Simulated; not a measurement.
# AlBO3: the cell at several levels of theory

How does the equilibrium cell of AlBO3 (beta-gallia host) depend on the functional? It is relaxed with PBE and r2SCAN. This is a trial cell built on a prototype, not taken from a measured structure, and it needn't be the compound's ground state.

Code: an electronic-structure code. PAW datasets, plane waves, zero pressure. (Calculated; spin-unpolarised; the phase may be known or hypothetical.)

## Step 1: Starting point

This is the cell as the run starts from it, not yet at rest; its lengths are not the crystal's.

It is monoclinic, C2/m (No. 12); conventional cell a = 11.627 Å, b = 2.885 Å, c = 5.508 Å, β = 103.8°, 8.97 Å³ an atom. Around Al lie 6 O at 1.84–1.97 Å; around B lie 4 O at 1.74–1.77 Å; around O lie 2 B at 1.75 Å and 1 Al at 1.84 Å; around O lie 1 B at 1.77 Å and 3 Al at 1.91–1.97 Å; around O lie 1 B at 1.74 Å and 2 Al at 1.84 Å.

Structure file:

```xyz
10
Lattice="5.8137 -1.4427 0.0000 5.8137 1.4427 0.0000 -1.3105 0.0000 5.3499" Properties=species:S:1:pos:R:3 pbc="T T T"
Al    3.0688    0.0000    3.6661
Al    7.2481    0.0000    1.6838
B    10.3065    0.0000    1.0979
B     0.0104    0.0000    4.2520
O     4.8806    0.0000    3.9767
O     5.4363    0.0000    1.3731
O     9.0391    0.0000    2.3367
O     1.2777    0.0000    3.0132
O     1.7697    0.0000    0.5840
O     8.5471    0.0000    4.7659
```

## Step 2: PBE: cell and atoms

Input file input.yaml:

```yaml
crystal:
  lattice:
    - [5.81368776, -1.44274609, 0.0]
    - [5.81368776, 1.44274609, 0.0]
    - [-1.31052029, 0.0, 5.34985303]
  atoms:
    - { symbol: Al, position: [0.3411617, 0.3411617, 0.68526966] }
    - { symbol: Al, position: [0.6588383, 0.6588383, 0.31473034] }
    - { symbol: B, position: [0.9095256, 0.9095256, 0.205214] }
    - { symbol: B, position: [0.0904744, 0.0904744, 0.794786] }
    - { symbol: O, position: [0.50353087, 0.50353087, 0.74333591] }
    - { symbol: O, position: [0.49646913, 0.49646913, 0.25666409] }
    - { symbol: O, position: [0.82662894, 0.82662894, 0.43676984] }
    - { symbol: O, position: [0.17337106, 0.17337106, 0.56323016] }
    - { symbol: O, position: [0.16450498, 0.16450498, 0.10915408] }
    - { symbol: O, position: [0.83549502, 0.83549502, 0.89084592] }
kpoints:
  mp_grid: { grid: [8, 8, 4] }
hamiltonian:
  xc: pbe
scf:
  occupations: { method: fermi_dirac, width: 0.02 }
relax:
  f_tol: 0.005
  cell: {}
```

Command:

```bash
> dft run input.yaml --threads 4 --pin off --max-ram 6451MiB --backend cpu --events-out ev --progress --plain --runs-dir out
```

The program printed:

```text
Warning: RAYON_NUM_THREADS=4 ignored (pool sized by the plan → 4); use --threads N
basis.fft_grid_basis auto: the FFT boxes are laid along the combinations [[1, -1, 0], [0, 1, 0], [0, 0, 1]] of the cell's own vectors, 2.885, 5.990 and 5.508 Å long. The dense box has 20×45×40 points. Along the cell's own vectors, as sized, it would have 45×45×40, 2.25 times as many. Of the 4 symmetry operations that the crystal satisfies within crystal.symmetry.tolerance (time reversal apart; of a slab, those that keep its plane) the dense box along the cell's own vectors carries 4, and the one as laid loses 2 of those. basis.fft_grid_basis: typed keeps the cell's own vectors: state it where this run's energies or levels are differenced outside the engine with another run's, or held beside a run that keeps those vectors.
Engine: dft, aarch64-unknown-linux-gnu
Pseudopotentials: kind: paw
Pseudopotential: Al, paw, valence charge 3, recommended cutoff 420 eV (normal), Al.paw
Pseudopotential: B, paw, valence charge 3, recommended cutoff 420 eV (normal), B.paw
Pseudopotential: O, paw, valence charge 6, recommended cutoff 420 eV (normal), O.paw
Functional definition: PBE
  parameter kappa = 0.804
  parameter beta = 0.06672455060314922
  exchange = pbe_x(kappa = kappa, mu = beta*pi^2/3)
  correlation = pbe_c(beta = beta)
Crystal: 10 atoms, lattice volume = 89.746 Å³
Basis set: ecut = 420 eV, 1749 PW (Γ), FFT grids on a1−a2, a2, a3, exchange–correlation on 40×90×80 points (8 copies of the dense FFT grid, shifted against one another)
Bands: 34, of which v1, the nominal top of the filled ones, is band 24 counted from 1 (23 counted from 0)
Symmetry: 4 space group operations
Space group: C2/m (ITA 12), of the structure as read, at distance tolerance 4.5e-5 Å
k-points: 78 of 256
Non-local potential: Al, projectors of the file, l = 0: 2, l = 1: 2, l = 2: 1
Non-local potential: B, projectors of the file, l = 0: 2, l = 1: 2, l = 2: 1
Non-local potential: O, projectors of the file, l = 0: 2, l = 1: 2, l = 2: 1
PAW form: soft (Blöchl's): semilocal exchange-correlation on the pseudo side does not see the compensation charge
PAW one-centre angular grid: Al, 110 points (default); XC on 64 Gauss nodes
PAW one-centre angular grid: B, 110 points (default); XC on 64 Gauss nodes
PAW one-centre angular grid: O, 110 points (default); XC on 64 Gauss nodes
Initial density: superposition of atomic densities (neutral atoms: chi_scale 0, normalization atom), corrected by the library's trained network
Initial wavefunctions: pseudopotential atomic-orbital guess
Functional: x = pbe(κ = 0.804, μ = 0.2195149727645171), c = pbe(β = 0.06672455060314922)
SCF iter   1: F=—  HF=-4798.012043 eV  |F-HF|=—  |Δ(HF+E_count)|=         —  Δρ=3.73e-3  dr2=1.02e-2  ethr=1.77e-3  ⟨swp⟩=6.9  Hψ=12375  notcnv=0  defer=7
preconditioner: auto → Resta (q_TF=auto, 2.458 Å⁻¹)  ε∞=4.2  [insulator: Δε(μ)=3.672 eV  Ē_g=15.092 eV  σ=0.020 eV  W_gap=1.00  n_scr=20 (ndim 8)  ℏωp=27.2 eV  f_vac=0.000  D(μ)=0.00/eV (n_scr^D=0)  ε∞_Penn≈4.2]
SCF iter   2: F=—  HF=-4798.012337 eV  |F-HF|=—  |Δ(HF+E_count)|=   2.94e-4  Δρ=1.75e-3  dr2=1.33e-3  ethr=2.12e-5  ⟨swp⟩=2.1  Hψ=5426  notcnv=0  defer=275
SCF iter   3: F=—  HF=-4798.012549 eV  |F-HF|=—  |Δ(HF+E_count)|=   2.11e-4  Δρ=6.99e-4  dr2=3.91e-4  ethr=2.77e-6  ⟨swp⟩=2.0  Hψ=4249  notcnv=0  defer=275
SCF iter   4: F=—  HF=-4798.012597 eV  |F-HF|=—  |Δ(HF+E_count)|=   4.84e-5  Δρ=1.61e-4  dr2=1.96e-5  ethr=8.15e-7  ⟨swp⟩=2.5  Hψ=4313  notcnv=0  defer=275
SCF iter   5: F=—  HF=-4798.012666 eV  |F-HF|=—  |Δ(HF+E_count)|=   6.86e-5  Δρ=8.28e-5  dr2=4.31e-6  ethr=4.09e-8  ⟨swp⟩=2.0  Hψ=4037  notcnv=0  defer=275
SCF iter   6: F=—  HF=-4798.012665 eV  |F-HF|=—  |Δ(HF+E_count)|=   4.21e-7  Δρ=1.99e-5  dr2=2.52e-7  ethr=8.98e-9  ⟨swp⟩=2.0  Hψ=3762  notcnv=0  defer=275
SCF iter   7: F=-4798.012665 eV  HF=-4798.012665 eV  |F-HF|=2.82e-11  |Δ(HF+E_count)|=   8.64e-8  Δρ=7.67e-6  dr2=3.67e-8  ethr=2.08e-10  ⟨swp⟩=4.0  Hψ=8081  notcnv=0
SCF 1 converged in 7 iterations: F = -4798.012665 eV  dr2 = 3.67e-8
relax step   1: F+E_penalty+E_count = -4798.01266518 eV  Δ(F+E_penalty+E_count) = +0.000e0 eV  max|allowed force component| = 4.708e0 eV/Å  Δτ_max = 0.0000 Å  P = -26.542 GPa  Ω = 89.746 Å³  (7 SCF iters, dr2 threshold 1.00e-7 eV, accepted)
Crystal: 10 atoms, lattice volume = 81.097 Å³
Basis set: ecut = 420 eV, 1589 PW (Γ), FFT grids on a1−a2, a2, a3, exchange–correlation on 40×90×80 points (8 copies of the dense FFT grid, shifted against one another)
Initial density: handed on by an earlier stage of this run
Initial wavefunctions: those handed on with the density
iter 1 solved again at ethr=1.85e-3 eV; its pass at ethr=3.10e-3 eV (dr2=8.86e-1 eV) is discarded
SCF iter   1: F=—  HF=-4801.968218 eV  |F-HF|=—  |Δ(HF+E_count)|=         —  Δρ=4.05e-2  dr2=8.82e-1  ethr=1.85e-3  ⟨swp⟩=1.1  Hψ=13820  notcnv=0
preconditioner: auto → Resta (q_TF=auto, 2.500 Å⁻¹)  ε∞=3.8  [insulator: Δε(μ)=5.304 eV  Ē_g=17.110 eV  σ=0.020 eV  W_gap=1.00  n_scr=20 (ndim 8)  ℏωp=28.6 eV  f_vac=0.000  D(μ)=0.00/eV (n_scr^D=0)  ε∞_Penn≈3.8]
SCF iter   2: F=—  HF=-4801.727452 eV  |F-HF|=—  |Δ(HF+E_count)|=   2.41e-1  Δρ=1.46e-2  dr2=1.12e-1  ethr=1.84e-3  ⟨swp⟩=2.4  Hψ=4754  notcnv=0
SCF iter   3: F=—  HF=-4801.709982 eV  |F-HF|=—  |Δ(HF+E_count)|=   1.75e-2  Δρ=5.13e-3  dr2=1.22e-2  ethr=2.33e-4  ⟨swp⟩=3.6  Hψ=5141  notcnv=0  defer=312
SCF iter   4: F=—  HF=-4801.710564 eV  |F-HF|=—  |Δ(HF+E_count)|=   5.81e-4  Δρ=1.27e-3  dr2=1.03e-3  ethr=2.54e-5  ⟨swp⟩=2.3  Hψ=4113  notcnv=0  defer=360
SCF iter   5: F=—  HF=-4801.711023 eV  |F-HF|=—  |Δ(HF+E_count)|=   4.59e-4  Δρ=6.00e-4  dr2=1.97e-4  ethr=2.14e-6  ⟨swp⟩=2.0  Hψ=4065  notcnv=0  defer=360
SCF iter   6: F=—  HF=-4801.710745 eV  |F-HF|=—  |Δ(HF+E_count)|=   2.78e-4  Δρ=1.43e-4  dr2=9.66e-6  ethr=4.09e-7  ⟨swp⟩=2.1  Hψ=3697  notcnv=0  defer=360
SCF iter   7: F=-4801.710755 eV  HF=-4801.710755 eV  |F-HF|=2.97e-8  |Δ(HF+E_count)|=   1.06e-5  Δρ=2.54e-5  dr2=4.06e-7  ethr=2.08e-9  ⟨swp⟩=4.2  Hψ=8595  notcnv=0
SCF 2 converged in 7 iterations: F = -4801.710755 eV  dr2 = 4.06e-7
relax step   2: F+E_penalty+E_count = -4801.71075519 eV  Δ(F+E_penalty+E_count) = -3.698e0 eV  max|allowed force component| = 2.685e0 eV/Å  Δτ_max = 0.1483 Å  P = -14.144 GPa  Ω = 81.097 Å³  energy of the carried Pulay correction = +4.988e-2 eV  (7 SCF iters, dr2 threshold 1.00e-6 eV, accepted)
Crystal: 10 atoms, lattice volume = 78.079 Å³
Basis set: ecut = 420 eV, 1535 PW (Γ), FFT grids on a1−a2, a2, a3, exchange–correlation on 40×90×80 points (8 copies of the dense FFT grid, shifted against one another)
iter 1 solved again at ethr=1.00e-3 eV; its pass at ethr=3.10e-3 eV (dr2=4.80e-1 eV) is discarded
SCF iter   1: F=—  HF=-4802.561100 eV  |F-HF|=—  |Δ(HF+E_count)|=         —  Δρ=2.48e-2  dr2=4.81e-1  ethr=1.00e-3  ⟨swp⟩=1.5  Hψ=15476  notcnv=0
preconditioner: auto → Resta (q_TF=auto, 2.516 Å⁻¹)  ε∞=3.6  [insulator: Δε(μ)=5.800 eV  Ē_g=18.041 eV  σ=0.020 eV  W_gap=1.00  n_scr=18 (ndim 8)  ℏωp=29.1 eV  f_vac=0.000  D(μ)=0.00/eV (n_scr^D=0)  ε∞_Penn≈3.6]
SCF iter   2: F=—  HF=-4802.427639 eV  |F-HF|=—  |Δ(HF+E_count)|=   1.33e-1  Δρ=9.95e-3  dr2=9.06e-2  ethr=1.00e-3  ⟨swp⟩=3.3  Hψ=4860  notcnv=0  defer=1
SCF iter   3: F=—  HF=-4802.403157 eV  |F-HF|=—  |Δ(HF+E_count)|=   2.45e-2  Δρ=3.09e-3  dr2=7.05e-3  ethr=1.89e-4  ⟨swp⟩=3.3  Hψ=5264  notcnv=0  defer=130
SCF iter   4: F=—  HF=-4802.401909 eV  |F-HF|=—  |Δ(HF+E_count)|=   1.25e-3  Δρ=9.31e-4  dr2=6.34e-4  ethr=1.47e-5  ⟨swp⟩=2.3  Hψ=4696  notcnv=0  defer=351
SCF iter   5: F=—  HF=-4802.401705 eV  |F-HF|=—  |Δ(HF+E_count)|=   2.04e-4  Δρ=3.43e-4  dr2=6.08e-5  ethr=1.32e-6  ⟨swp⟩=2.0  Hψ=3668  notcnv=0  defer=351
SCF iter   6: F=—  HF=-4802.401705 eV  |F-HF|=—  |Δ(HF+E_count)|=   2.71e-7  Δρ=1.07e-4  dr2=5.77e-6  ethr=1.27e-7  ⟨swp⟩=2.0  Hψ=3849  notcnv=0  defer=351
SCF iter   7: F=-4802.401709 eV  HF=-4802.401709 eV  |F-HF|=2.68e-7  |Δ(HF+E_count)|=   3.94e-6  Δρ=1.84e-5  dr2=2.32e-7  ethr=2.08e-9  ⟨swp⟩=4.3  Hψ=8617  notcnv=0
SCF 3 converged in 7 iterations: F = -4802.401709 eV  dr2 = 2.32e-7
relax step   3: F+E_penalty+E_count = -4802.40170934 eV  Δ(F+E_penalty+E_count) = -6.910e-1 eV  max|allowed force component| = 1.965e0 eV/Å  Δτ_max = 0.1023 Å  P = -1.510 GPa  Ω = 78.079 Å³  energy of the carried Pulay correction = +6.850e-2 eV  (7 SCF iters, dr2 threshold 1.00e-6 eV, accepted)
[... from here on, the SCF cycles and remarks between the steps are left out ...]
relax step   4: F+E_penalty+E_count = -4802.62575476 eV  Δ(F+E_penalty+E_count) = -2.240e-1 eV  max|allowed force component| = 8.282e-1 eV/Å  Δτ_max = 0.0621 Å  P = +3.961 GPa  Ω = 76.518 Å³  energy of the carried Pulay correction = +7.840e-2 eV  (7 SCF iters, dr2 threshold 1.00e-6 eV, accepted)
relax step   5: F+E_penalty+E_count = -4802.65031113 eV  Δ(F+E_penalty+E_count) = -2.456e-2 eV  max|allowed force component| = 6.166e-1 eV/Å  Δτ_max = 0.0387 Å  P = +2.850 GPa  Ω = 76.854 Å³  energy of the carried Pulay correction = +7.625e-2 eV  (6 SCF iters, dr2 threshold 1.00e-6 eV, accepted)
relax step   6: F+E_penalty+E_count = -4802.69345376 eV  Δ(F+E_penalty+E_count) = -4.314e-2 eV  max|allowed force component| = 1.463e-1 eV/Å  Δτ_max = 0.0364 Å  P = -1.488 GPa  Ω = 78.014 Å³  energy of the carried Pulay correction = +6.891e-2 eV  (6 SCF iters, dr2 threshold 1.00e-6 eV, accepted)
relax step   7: F+E_penalty+E_count = -4802.69979791 eV  Δ(F+E_penalty+E_count) = -6.344e-3 eV  max|allowed force component| = 3.741e-2 eV/Å  Δτ_max = 0.0061 Å  P = +0.274 GPa  Ω = 77.490 Å³  energy of the carried Pulay correction = +7.222e-2 eV  (5 SCF iters, dr2 threshold 1.00e-6 eV, accepted)
relax step   8: F+E_penalty+E_count = -4802.69953985 eV  Δ(F+E_penalty+E_count) = +2.581e-4 eV  max|allowed force component| = 1.427e-2 eV/Å  Δτ_max = 0.0013 Å  P = +0.019 GPa  Ω = 77.562 Å³  energy of the carried Pulay correction = +7.176e-2 eV  (4 SCF iters, dr2 threshold 4.23e-7 eV, accepted)
relax step   9: F+E_penalty+E_count = -4802.69951333 eV  Δ(F+E_penalty+E_count) = +2.652e-5 eV  max|allowed force component| = 1.913e-3 eV/Å  Δτ_max = 0.0013 Å  P = +0.008 GPa  Ω = 77.570 Å³  energy of the carried Pulay correction = +7.171e-2 eV  (4 SCF iters, dr2 threshold 1.27e-8 eV, accepted)
relax step  10: F+E_penalty+E_count = -4802.67091619 eV  Δ(F+E_penalty+E_count) = +2.860e-2 eV  max|allowed force component| = 5.135e-3 eV/Å  Δτ_max = 0.0000 Å  P = -0.772 GPa  Ω = 77.570 Å³  stress off target by 9.09e-1 GPa  SCF on the basis re-selected at this cell (its energy is not comparable with the rows above)  (7 SCF iters)
relax step  11: F+E_penalty+E_count = -4802.67310777 eV  Δ(F+E_penalty+E_count) = -2.192e-3 eV  max|allowed force component| = 1.424e-2 eV/Å  Δτ_max = 0.0027 Å  P = +0.028 GPa  Ω = 77.318 Å³  energy of the carried Pulay correction = +1.611e-3 eV  (4 SCF iters, dr2 threshold 1.00e-6 eV, accepted)
relax step  12: F+E_penalty+E_count = -4802.67305734 eV  Δ(F+E_penalty+E_count) = +5.042e-5 eV  max|allowed force component| = 3.550e-3 eV/Å  Δτ_max = 0.0013 Å  P = +0.013 GPa  Ω = 77.332 Å³  energy of the carried Pulay correction = +1.525e-3 eV  (4 SCF iters, dr2 threshold 3.10e-8 eV, accepted)
relax step  13: F+E_penalty+E_count = -4802.67307320 eV  Δ(F+E_penalty+E_count) = -1.586e-5 eV  max|allowed force component| = 8.076e-4 eV/Å  Δτ_max = 0.0003 Å  P = +0.003 GPa  Ω = 77.330 Å³  energy of the carried Pulay correction = +1.538e-3 eV  (4 SCF iters, dr2 threshold 7.53e-9 eV, accepted)
iter 1 solved again at ethr=5.45e-8 eV; its pass at ethr=3.10e-3 eV (dr2=2.62e-5 eV) is discarded
SCF iter   1: F=—  HF=-4802.671348 eV  |F-HF|=—  |Δ(HF+E_count)|=         —  Δρ=3.81e-5  dr2=2.84e-7  ethr=5.45e-8  ⟨swp⟩=3.3  Hψ=21513  notcnv=0
SCF iter   2: F=—  HF=-4802.671631 eV  |F-HF|=—  |Δ(HF+E_count)|=   2.84e-4  Δρ=1.73e-5  dr2=7.64e-8  ethr=5.93e-10  ⟨swp⟩=2.9  Hψ=5244  notcnv=0
SCF iter   3: F=—  HF=-4802.671631 eV  |F-HF|=—  |Δ(HF+E_count)|=   2.63e-8  Δρ=9.72e-6  dr2=1.64e-8  ethr=1.59e-10  ⟨swp⟩=2.2  Hψ=4027  notcnv=0
SCF iter   4: F=—  HF=-4802.671631 eV  |F-HF|=—  |Δ(HF+E_count)|=   2.01e-8  Δρ=1.27e-6  dr2=8.34e-10  ethr=3.41e-11  ⟨swp⟩=2.0  Hψ=3976  notcnv=0
SCF iter   5: F=—  HF=-4802.671631 eV  |F-HF|=—  |Δ(HF+E_count)|=  1.03e-10  Δρ=4.62e-7  dr2=1.02e-10  ethr=1.74e-12  ⟨swp⟩=2.0  Hψ=4002  notcnv=0
SCF iter   6: F=-4802.671631 eV  HF=-4802.671631 eV  |F-HF|=0.00e0  |Δ(HF+E_count)|=  1.09e-11  Δρ=1.69e-7  dr2=1.46e-11  ethr=1.00e-12  ⟨swp⟩=4.0  Hψ=7855  notcnv=0
SCF 14 converged in 6 iterations: F = -4802.671631 eV  dr2 = 1.46e-11
relax step  14: F+E_penalty+E_count = -4802.67163150 eV  Δ(F+E_penalty+E_count) = +1.442e-3 eV  max|allowed force component| = 1.003e-3 eV/Å  Δτ_max = 0.0000 Å  P = -0.023 GPa  Ω = 77.330 Å³  stress off target by 4.24e-2 GPa  SCF on the basis re-selected at this cell (its energy is not comparable with the rows above)  (6 SCF iters)
basis re-selected at this cell: Δ(F+E_penalty+E_count) = +1.442e-3 eV, ΔP = -0.026 GPa vs the last step (what re-selecting the basis moved, of the pressure what is left beyond the Pulay correction that the steps carried, after the strain that the cell walked since its last selection, with what the two solves' SCF thresholds leave and, on support functions, any second-order correction that the steps lacked; it is no measure of the basis error at this ecutwfc). This SCF's stress stands 4.24e-2 GPa from its target on what of the cell is left free (relax.cell.stress_tol is 5.00e-2 GPa) and its largest allowed force component is 1.00e-3 eV/Å (relax.f_tol is 5.00e-3 eV/Å): within both
SCF converged after 6 iterations
Free energy (F): -4802.671631 eV
Harris-Foulkes:  -4802.671631 eV  (|F-HF|=0.00e0)
Internal energy: -4802.671631 eV  (E = F + TS)
E sigma→0 (E₀):  -4802.671631 eV
Fermi energy:    11.277346 eV
--- Per-component energies (eV) ---
  E_band       = 19.463916
  E_kinetic    = 1219.131258
  E_local      = -2022.044955  (includes V_loc(G=0)·N_el)
  E_nonlocal   = 328.403231
  E_hartree    = 715.957048
  E_xc         = -591.015920
  E_vxc        = -705.753692  (∫ρ·V_xc dr)
  E_paw        = -2044.836609  (= ΣΔE_a)
  E_vpaw       = -232.201339  (= ΣTr[D̂ρ^β])
  E_aug_tail   = 0.015222  (compensation charges beyond the density's cutoff)
  E_ewald      = -2408.280906
  E_smearing   = -0.000000  (= −TS)
  E_closure    = -0.000000  (closes the sum)
  Σ components = -4802.671631   (vs F -4802.671631, Δ=0.00e0)
--- Forces (eV/Å), atoms counted from 1 ---
  atom   1  Al    -0.00048544     0.00000000    -0.00039007
  atom   2  Al     0.00048544    -0.00000000     0.00039007
  atom   3  B      0.00055864    -0.00000000    -0.00042747
  atom   4  B     -0.00055864     0.00000000     0.00042747
  atom   5  O      0.00100281     0.00000000     0.00066650
  atom   6  O     -0.00100281    -0.00000000    -0.00066650
  atom   7  O     -0.00027962     0.00000000     0.00036117
  atom   8  O      0.00027962    -0.00000000    -0.00036117
  atom   9  O      0.00076523    -0.00000000    -0.00005472
  atom  10  O     -0.00076523     0.00000000     0.00005472
  max |Σ_I F_I| component: 6.78e-21 eV/Å
--- Stress (GPa, compression-positive) ---
       -0.009253       0.000000       0.011478
        0.000000      -0.020660      -0.000000
        0.011493      -0.000000      -0.038450
  P = ⅓ Tr σ = -0.0228 GPa (-0.228 kbar)
--- Relaxed structure (12 steps of the walk, 12 accepted, 2 SCFs on fresh bases) ---
  F+E_penalty+E_count = -4802.67163150 eV   max|allowed force component| = 1.003e-3 eV/Å   (the final SCF, on the basis selected at the relaxed cell)
  cell:  # Å, volume = 77.3297 Å³
    - [5.77227759386084, -1.3402976286064718, 0.1868007966986383]
    - [5.77227759386084, 1.3402976286064718, 0.18680079669863836]
    - [-1.1292883913054157, 8.533372077529968e-17, 4.9611247875908955]
  atoms:
    - { symbol: Al, position: [0.35226396646119423, 0.3522639664611942, 0.6913438989636238] }
    - { symbol: Al, position: [0.6477360335388057, 0.6477360335388057, 0.3086561010363759] }
    - { symbol: B, position: [0.908864245673021, 0.908864245673021, 0.2050161104679406] }
    - { symbol: B, position: [0.09113575432697905, 0.09113575432697905, 0.794983889532059] }
    - { symbol: O, position: [0.5205731277114457, 0.5205731277114456, 0.7506410990866438] }
    - { symbol: O, position: [0.47942687228855435, 0.4794268722885543, 0.24935890091335647] }
    - { symbol: O, position: [0.83148467847995, 0.83148467847995, 0.41649355824510004] }
    - { symbol: O, position: [0.16851532152004997, 0.16851532152004997, 0.5835064417549001] }
    - { symbol: O, position: [0.15254058463372475, 0.15254058463372475, 0.06938155558661935] }
    - { symbol: O, position: [0.8474594153662751, 0.8474594153662751, 0.9306184444133805] }
```

Run time: 38 s. Hardware: 4 threads of Arm Neoverse V1, shared host; peak memory 0.52 GiB.

The path of the relaxation:

```
step  energy change (meV/atom)  largest force (eV/Å)  pressure (GPa)  volume (Å³/atom)
   1                       0.0                4.7082          -26.54             8.975
   2                    -369.8                2.6855          -14.14             8.110
   3                    -438.9                1.9652           -1.51             7.808
   4                    -461.3                0.8282            3.96             7.652
   5                    -463.8                0.6166            2.85             7.685
   6                    -468.1                0.1463           -1.49             7.801
   7                    -468.7                0.0374            0.27             7.749
   8                    -468.7                0.0143            0.02             7.756
   9                    -468.7                0.0019            0.01             7.757
  10                    -465.8                0.0051           -0.77             7.757
  11                    -466.0                0.0142            0.03             7.732
  12                    -466.0                0.0036            0.01             7.733
  13                    -466.0                0.0008            0.00             7.733
  14                    -465.9                0.0010           -0.02             7.733
```

Steps 10, 14 solve the same cell on a plane-wave basis chosen anew, so the energy can jump there without a move.

The table lists every geometry solved, with passes on a fresh basis, whose energies don't compare exactly with the rows above.

|  | before | after | change |
| --- | --- | --- | --- |
| a (Å) | 11.627 | 11.551 | -0.66 % |
| b (Å) | 2.885 | 2.681 | -7.10 % |
| c (Å) | 5.508 | 5.088 | -7.63 % |
| β (°) | 103.764 | 100.970 | -2.69 % |
| volume (Å³/atom) | 8.975 | 7.733 | -13.83 % |
| shortest distance (Å) | 1.741 | 1.441 | -17.24 % |
| space group | C2/m | C2/m | same |

[end of part 1 of 2]
